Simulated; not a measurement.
## C2H6OSSi, SMILES CC(=O)S[SiH3]: a rigid torsion scan, step by step

Program: the program's Python interface.

Notebook, run cell by cell (the value of a cell's last expression is shown):

```python
from dataclasses import dataclass

import dft as az
from ase import Atoms
```

```python
@dataclass
class Settings:
    basis: str = "cc-pVDZ"
    functional: str = "r2scan"
    fmax: float = 0.02
```

```python
cfg = Settings()
```

```python
atoms = Atoms(["C", "C", "O", "S", "Si", "H", "H", "H", "H", "H", "H"], positions=[
    (-2.1143, 0.3489, 0.4352),
    (-0.7263, 0.2807, -0.1369),
    (-0.4218, 0.7954, -1.2051),
    (0.4108, -0.6018, 0.866),
    (2.2324, -0.4905, -0.2422),
    (-2.1017, 0.8626, 1.4005),
    (-2.7585, 0.9126, -0.2464),
    (-2.5282, -0.6572, 0.5467),
    (3.2789, -1.2145, 0.5238),
    (2.657, 0.9246, -0.385),
    (2.0717, -1.161, -1.5567),
])

# relax first, so that the scan starts from a minimum
first = (
    az.Crystal.molecule_from_ase(atoms).calculation()
    .basis(gaussian=cfg.basis)  # the orbital basis, by name
    .functional(cfg.functional)
    .relax(force_tolerance=cfg.fmax, max_steps=80)  # relax until the tolerances are met
)
atoms.positions = first.run().report["positions_ang"]
```

```python
start = atoms.get_dihedral(0, 1, 3, 4)
energies = {}
for turn in range(0, 360, 30):
    turned = atoms.copy()
    turned.set_dihedral(0, 1, 3, 4, start + turn, indices=[3, 4, 8, 9, 10])
    setup = (
        az.Crystal.molecule_from_ase(turned).calculation()
        .basis(gaussian=cfg.basis)  # atom-centred Gaussian functions
        .functional(cfg.functional)
    )
    energies[round((start + turn) % 360)] = setup.run().report["free_energy_ev"]
floor = min(energies.values())
print("dihedral C0-C1-S3-Si4 (deg)   E - E(min) (kJ/mol)")
for angle, e in sorted(energies.items()):
    print(f"{angle:8d} {96.485332 * (e - floor):14.3f}  " + "#" * int(30 * (e - floor) / max(max(energies.values()) - floor, 1e-9)))
```

    dihedral C0-C1-S3-Si4 (deg)   E - E(min) (kJ/mol)
           0         61.893  ##############################
          30         57.134  ###########################
          60         51.569  ########################
          90         44.541  #####################
         120         33.518  ################
         150         13.342  ######
         180          0.000
         210         13.457  ######
         240         33.617  ################
         270         44.580  #####################
         300         51.714  #########################
         330         57.331  ###########################

The scan is rigid and the energies are electronic, in a modest basis. With rigid groups the curve can differ much from the relaxed path, the start wasn't checked as a minimum of this torsion, and equivalent turns needn't return to the same energy. Run time: 3.5 min on 1 thread of Arm Neoverse V1 (shared host), peak memory 0.25 GiB.

(A comment or docstring line of the script was reworded after the run, the code is as it ran.)
